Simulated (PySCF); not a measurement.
# C4H9BSi2: the cost of one run

Programs: PySCF 2.14.0, with density-fitted response routines of our own. Each step states its level of theory. These are calculated values for one molecule in the gas phase, unless marked as measured. Atoms count from 0, in the outputs and in this text.

## (1) The starting structure

16 atoms, charge 0, multiplicity 1; geometry from: GFN2-xTB.

Bonds of the start (Å): B0–Si1 1.95, Si1–C2 1.86, C2–C3 1.20, Si1–C4 1.92, C4–C5 1.33, C4–Si6 1.89, B0–H7 1.17, B0–H8 1.17, Si1–H9 1.48, C3–H10 1.05, C5–H11 1.08, C5–H12 1.08, Si6–H13 1.46, Si6–H14 1.47, Si6–H15 1.47.

## (2) Ultraviolet spectrum: PBE0/def2-SVPD

What the job is given:

```
{"job": {"kind": "uv", "xc": "PBE0", "basis": "def2-SVPD", "nstates": 8, "ntriplets": 3}, "charge": 0, "multiplicity": 1}
B      1.067808     2.032460     0.889441
Si     0.827568     0.476707    -0.265278
C      2.178142    -0.798785    -0.129384
C      3.049745    -1.619296    -0.012717
C     -0.790604    -0.415874     0.243004
C     -0.767799    -1.670690     0.680113
Si    -2.402805     0.558878     0.144369
H      1.661750     1.972463     1.895530
H      0.592447     3.066774     0.618376
H      0.718997     0.701119    -1.728235
H      3.812729    -2.339026     0.079498
H      0.148816    -2.237517     0.757930
H     -1.664726    -2.197994     0.976390
H     -3.546939    -0.295846     0.468146
H     -2.331138     1.664804     1.110140
H     -2.561590     1.110767    -1.203768
```

With the program's defaults for keys left out, this is: TDDFT PBE0/def2-SVPD, vertical, gas phase, core orbitals frozen in the response.

Command:

```console
$ OMP_NUM_THREADS=1 python probes_run.py task.json out
```

This one command runs all jobs of the session in turn.

**Question.** How long does this job take on 1 thread of Arm Neoverse V1, shared host, and how much memory does it need?

About 43 s, with a peak of 0.9 GiB.
